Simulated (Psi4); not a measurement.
# C2H6AlN (SMILES CC#[N+][AlH3-]): OMP2/6-31G(d) (density fitting for correlation, spherical functions)

Aim: the energy change on altering one bond length of C2H6AlN at OMP2/6-31G* (density fitting for correlation, spherical functions), from 2 runs. 

The results are computed with Psi4 1.11.

3 further runs of the same task are left out: 1 that didn't finish, 2 set aside as unsound or not needed.

**1. Starting point**

C2H6AlN has 10 atoms, charge 0, and is taken as a singlet. SMILES: `CC#[N+][AlH3-]`. Geometry: relaxed at PBE0-D4/def2-TZVP.

Bond lengths: C1–C2 1.442 Å, C2–N3 1.143 Å, N3–Al4 2.024 Å, C1–H5 1.091 Å, C1–H6 1.091 Å, C1–H7 1.091 Å, Al4–H8 1.600 Å, Al4–H9 1.600 Å, Al4–H10 1.600 Å. Some angles: C1–C2–N3 180.0°, C2–N3–Al4 179.8°, C2–C1–H5 109.6°, C2–C1–H6 109.7°, C2–C1–H7 109.6°, N3–Al4–H8 99.2°, N3–Al4–H9 99.2°, N3–Al4–H10 99.2°, H5–C1–H6 109.3°, H5–C1–H7 109.3°.

**2. The energy at OMP2/6-31G(d) (density fitting for correlation, spherical functions)**

The input, calc.py:

```python
import psi4

psi4.set_memory('2200 MB')
psi4.set_num_threads(1)
psi4.set_output_file('psi4.out', False)

m = psi4.geometry("""
C     -0.999500     1.544300    -1.216600
C     -0.344500     0.533500    -0.424400
N      0.175300    -0.267700     0.204000
Al     1.099600    -1.682300     1.317900
H     -1.498900     2.258500    -0.560000
H     -1.738400     1.077100    -1.869700
H     -0.261100     2.069000    -1.825000
H      0.538100    -2.991100     0.588600
H      0.491000    -1.317100     2.752000
H      2.621300    -1.275300     1.036200
symmetry c1
""")

psi4.set_options({
    'basis': '6-31G*',
    'puream': True,
    'e_convergence': 1e-09,
    'd_convergence': 1e-08,
    'scf_type': 'pk',
    'num_frozen_docc': 8,
})

e = psi4.energy('omp2')
print(f'omp2 energy: {e:.10f} Eh')
for k, v in sorted(psi4.core.scalar_variables().items()):
    print(f'{k:45s} {v:18.10f}')
```

Run with:

```bash
$ python calc.py
```

psi4.out:

```text
[...]
  Running in c1 symmetry.
[...]
  Nuclear repulsion =  131.584283528494694
[...]
  Multiplicity = 1
[...]
  Nalpha       = 19
  Nbeta        = 19
[...]
    Number of basis functions: 72
[...]
   @RHF iter   1:  -375.46634972512459   -1.19379e+00   5.55975e-03 DIIS/ADIIS
[...]
   @RHF iter  11:  -375.56977623703204   -2.27374e-13   1.90137e-09 DIIS
[...]
    Orbital Energies [Eh]
    ---------------------
    Doubly Occupied:
       1A    -58.403327     2A    -15.650941     3A    -11.367030
       4A    -11.323154     5A     -4.829058     6A     -3.144540
       7A     -3.141682     8A     -3.141681     9A     -1.305968
      10A     -1.095675    11A     -0.768794    12A     -0.698680
      13A     -0.677114    14A     -0.677088    15A     -0.541356
      16A     -0.541352    17A     -0.481421    18A     -0.372253
      19A     -0.372228
[...]
  @RHF Final Energy:  -375.56977623703204
   => Energetics <=
    Nuclear Repulsion Energy =            131.5842835284946943
    One-Electron Energy =                -777.2414310922567893
    Two-Electron Energy =                 270.0873713267300786
    Total Energy =                       -375.5697762370320447
[...]
 Multipole Moments:
 ------------------------------------------------------------------------------------
     Multipole            Electronic (a.u.)      Nuclear  (a.u.)        Total (a.u.)
 ------------------------------------------------------------------------------------
 L = 1.  Multiply by 2.5417464519 to convert [e a0] to [Debye]
 Dipole X            :          0.3633540           -1.9450842           -1.5817302
 Dipole Y            :         -0.5749591            3.0049627            2.4300036
 Dipole Z            :          0.4446468           -2.3539534           -1.9093066
 Magnitude           :                                                    3.4716336
[...]
	Warning: cc_lambda option is changed to TRUE
	For this residual convergence, default PCG convergence is:     1.00e-07
[...]
	DF-MP2 Total Energy (a.u.)         :  -376.03219676262199
[...]
	DF-MP2 Total Energy (a.u.)         :  -376.03926043104480
[...]
	DF-OMP2 Total Energy (a.u.)        :  -376.03926043103240
[...]
```

Standard output:

```text
omp2 energy: -376.0392604310 Eh
CURRENT CORRELATION ENERGY                         -0.4694841940
CURRENT ENERGY                                   -376.0392604310
CURRENT REFERENCE ENERGY                         -375.5697762370
DD SOLVATION ENERGY                                 0.0000000000
HF KINETIC ENERGY                                 375.5211683264
HF POTENTIAL ENERGY                              -751.0909445634
HF TOTAL ENERGY                                  -375.5697762370
HF VIRIAL RATIO                                     2.0001294412
MP2 CORRELATION ENERGY                             -0.4624205256
MP2 DOUBLES ENERGY                                 -0.4624205256
MP2 SINGLES ENERGY                                  0.0000000000
MP2 TOTAL ENERGY                                 -376.0321967626
NUCLEAR REPULSION ENERGY                          131.5842835285
OMP2 CORRELATION ENERGY                            -0.4694841940
OMP2 REFERENCE CORRECTION ENERGY                    0.0076642159
OMP2 TOTAL ENERGY                                -376.0392604310
ONE-ELECTRON ENERGY                              -777.2414310923
PCM POLARIZATION ENERGY                             0.0000000000
PE ENERGY                                           0.0000000000
SCF ITERATION ENERGY                             -375.5697762370
SCF ITERATIONS                                     11.0000000000
SCF TOTAL ENERGY                                 -375.5697762370
SCS(N)-MP2 CORRELATION ENERGY                     375.5697762370
SCS(N)-MP2 TOTAL ENERGY                             0.0000000000
SCS(N)-OMP2 CORRELATION ENERGY                    375.5697762370
SCS(N)-OMP2 TOTAL ENERGY                            0.0000000000
SCS-MP2 CORRELATION ENERGY                        375.5697762370
SCS-MP2 TOTAL ENERGY                                0.0000000000
SCS-OMP2 CORRELATION ENERGY                       375.5697762370
SCS-OMP2 TOTAL ENERGY                               0.0000000000
SOS-MP2 CORRELATION ENERGY                        375.5697762370
SOS-MP2 TOTAL ENERGY                                0.0000000000
SOS-OMP2 CORRELATION ENERGY                       375.5697762370
SOS-OMP2 TOTAL ENERGY                               0.0000000000
TWO-ELECTRON ENERGY                               270.0873713267
```

Wall time 11 s (1 thread of Intel Xeon Platinum 8375C at 2.90GHz (Ice Lake), shared host); peak memory 0.28 GiB.

**3. The distorted shape**

The input, input.json:

```json
{
 "schema_name": "qcschema_input",
 "schema_version": 1,
 "molecule": {
  "schema_name": "qcschema_molecule",
  "schema_version": 2,
  "symbols": ["C", "C", "N", "Al", "H", "H", "H", "H", "H", "H"],
  "geometry": [-2.09812701, 2.76954481, -2.12655038, -0.8603564, 0.85940965, -0.62950935, 0.12192324, -0.65463892, 0.55799455, 1.8685971, -3.3278455, 2.66296048, -3.04185624, 4.11918721, -0.88575621, -3.49444564, 1.88666477, -3.36073051, -0.49340749, 3.90984335, -3.44875018, 0.80751588, -5.80111905, 1.28478322, 0.71850978, -2.63771752, 5.37301672, 4.74419334, -2.55872697, 2.13062463],
  "molecular_charge": 0,
  "molecular_multiplicity": 1,
  "fix_symmetry": "c1"
 },
 "driver": "energy",
 "model": {
  "method": "omp2",
  "basis": "6-31G*"
 },
 "keywords": {
  "puream": true,
  "e_convergence": 1e-09,
  "d_convergence": 1e-08,
  "scf_type": "pk",
  "num_frozen_docc": 8
 }
}
```

Run with:

```bash
$ psi4 --qcschema input.json -n 1 --memory 2200MB
```

stdout:

```text
[...]
  Running in c1 symmetry.
[...]
  Nuclear repulsion =  131.009592835058868
[...]
  Multiplicity = 1
[...]
  Nalpha       = 19
  Nbeta        = 19
[...]
    Number of basis functions: 72
[...]
   @RHF iter   1:  -375.44961836133177   -1.27169e+00   5.53461e-03 DIIS/ADIIS
[...]
   @RHF iter  12:  -375.55479803012935   -8.01492e-12   3.50470e-09 DIIS
[...]
    Orbital Energies [Eh]
    ---------------------
    Doubly Occupied:
       1A    -58.403361     2A    -15.651175     3A    -11.367734
       4A    -11.339121     5A     -4.829091     6A     -3.144574
       7A     -3.141715     8A     -3.141714     9A     -1.306031
      10A     -1.085155    11A     -0.764815    12A     -0.698077
      13A     -0.678249    14A     -0.646294    15A     -0.541699
      16A     -0.533496    17A     -0.481456    18A     -0.372276
      19A     -0.372195
[...]
  @RHF Final Energy:  -375.55479803012935
   => Energetics <=
    Nuclear Repulsion Energy =            131.0095928350588679
    One-Electron Energy =                -776.1323253725506675
    Two-Electron Energy =                 269.5679345073625086
    Total Energy =                       -375.5547980301293478
[...]
 Multipole Moments:
 ------------------------------------------------------------------------------------
     Multipole            Electronic (a.u.)      Nuclear  (a.u.)        Total (a.u.)
 ------------------------------------------------------------------------------------
 L = 1.  Multiply by 2.5417464519 to convert [e a0] to [Debye]
 Dipole X            :          0.2678987           -1.8486092           -1.5807105
 Dipole Y            :         -0.6451123            3.0735170            2.4284047
 Dipole Z            :          0.5254826           -2.4334439           -1.9079613
 Magnitude           :                                                    3.4693099
[...]
	Warning: cc_lambda option is changed to TRUE
	For this residual convergence, default PCG convergence is:     1.00e-07
[...]
	DF-MP2 Total Energy (a.u.)         :  -376.01947335000006
[...]
	DF-MP2 Total Energy (a.u.)         :  -376.02661168048331
[...]
	DF-OMP2 Total Energy (a.u.)        :  -376.02661168048377
[...]
```

The result, in JSON:

```text
{
 "driver": "energy",
 "model": {
  "method": "omp2",
  "basis": "6-31G*"
 },
 "success": true,
 "return_result": -376.02661168048377,
 "properties": {
  "calcinfo_nbasis": 72,
  "calcinfo_nmo": 72,
  "calcinfo_nalpha": 19,
  "calcinfo_nbeta": 19,
  "calcinfo_natom": 10,
  "nuclear_repulsion_energy": 131.00959283505884,
  "return_energy": -376.02661168048377,
  "scf_one_electron_energy": -776.1323253725507,
  "scf_two_electron_energy": 269.5679345073625,
  "scf_dipole_moment": [-1.5807104599188215, 2.428404655558002, -1.9079612954854595],
  "scf_total_energy": -375.55479803012935,
  "scf_iterations": 12,
  "mp2_singles_energy": 0.0,
  "mp2_doubles_energy": -0.4646753198707261,
  "mp2_correlation_energy": -0.4646753198707074,
  "mp2_total_energy": -376.01947335000006
 }
}
```

It took 11 s on 1 thread of Intel Xeon Platinum 8375C at 2.90GHz (Ice Lake), shared host; peak memory 0.28 GiB.

**4. Outcome**

At OMP2/6-31G* (density fitting for correlation, spherical functions), 8 core orbitals frozen:

| quantity | value |
| --- | --- |
| first shape: total energy | -376.03926 Eh |
| first shape: HOMO energy (Hartree–Fock orbitals) | -10.13 eV |
| first shape: LUMO energy (Hartree–Fock orbitals) | 3.59 eV |
| first shape: HOMO–LUMO gap (Hartree–Fock orbitals) | 13.72 eV |
| first shape: correlation energy (8 core orbitals frozen) | -469.5 mEh |
| distorted shape: total energy | -376.02661 Eh |
| distorted shape: HOMO energy (Hartree–Fock orbitals) | -10.13 eV |
| distorted shape: LUMO energy (Hartree–Fock orbitals) | 3.14 eV |
| distorted shape: HOMO–LUMO gap (Hartree–Fock orbitals) | 13.27 eV |
| distorted shape: correlation energy (8 core orbitals frozen) | -471.8 mEh |
| energy change with the C1–H7 bond stretched from 1.091 to 1.255 Å | 0.344 eV |

With the C1–H7 bond stretched from 1.091 to 1.255 Å the energy rises by 0.34 eV (7.9 kcal/mol). The first shape isn't relaxed at this level, so the change isn't measured from a minimum.
